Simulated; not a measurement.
# LiO: the cost of one run

Method: DFT PBE, scalar-relativistic, plane waves, PAW.

## (1) The structure to begin with

The structure is tetragonal, space group P4/mmm (No. 123). The conventional cell has a = 2.672 Å, b = 2.672 Å, c = 2.132 Å, α = 90.00°, β = 90.00°, γ = 90.00°. Around Li (site symmetry 4/mmm) lie 2 Li at 2.13 Å and 8 O at 2.17 Å. O (site symmetry 4/mmm) is surrounded by 2 O at 2.13 Å and 8 Li at 2.17 Å.

Coordinates:

```xyz
2
Lattice="2.6716 0.0000 0.0000 0.0000 2.6716 0.0000 0.0000 0.0000 2.1319" Properties=species:S:1:pos:R:3 pbc="T T T"
Li    0.0000    0.0000    0.0000
O     1.3358    1.3358    1.0659
```

The structure comes from the Materials Project (structure only).

## (2) One atom moved

The change: atom 2 (O) moved by 0.37 Å.

input.yaml

```yaml
crystal:
  lattice:
    - [2.671606, 0.0, 0.0]
    - [0.0, 2.671606, 0.0]
    - [0.0, 0.0, 2.131882]
  atoms:
    - { symbol: Li, position: [0.0, 0.0, 0.0] }
    - { symbol: O, position: [0.607025512, 0.4619142942, 0.603317163] }
basis:
  ecutwfc: 420
kpoints:
  mp_grid: { grid: [14, 14, 18] }
hamiltonian:
  xc: pbe
scf:
  occupations: { method: gaussian, width: 0.1 }
output:
  forces: true
  stress: true
  eigenvalues: true
```

Started as:

```console
$ dft run input.yaml --threads 1 --pin off --max-ram 1331MiB --backend cpu --events-out ev --progress --plain --runs-dir out
```

What time and memory should one allow on 1 thread of an x86-64 CPU, shared host?

About 45 s, with a peak of 0.66 GiB.
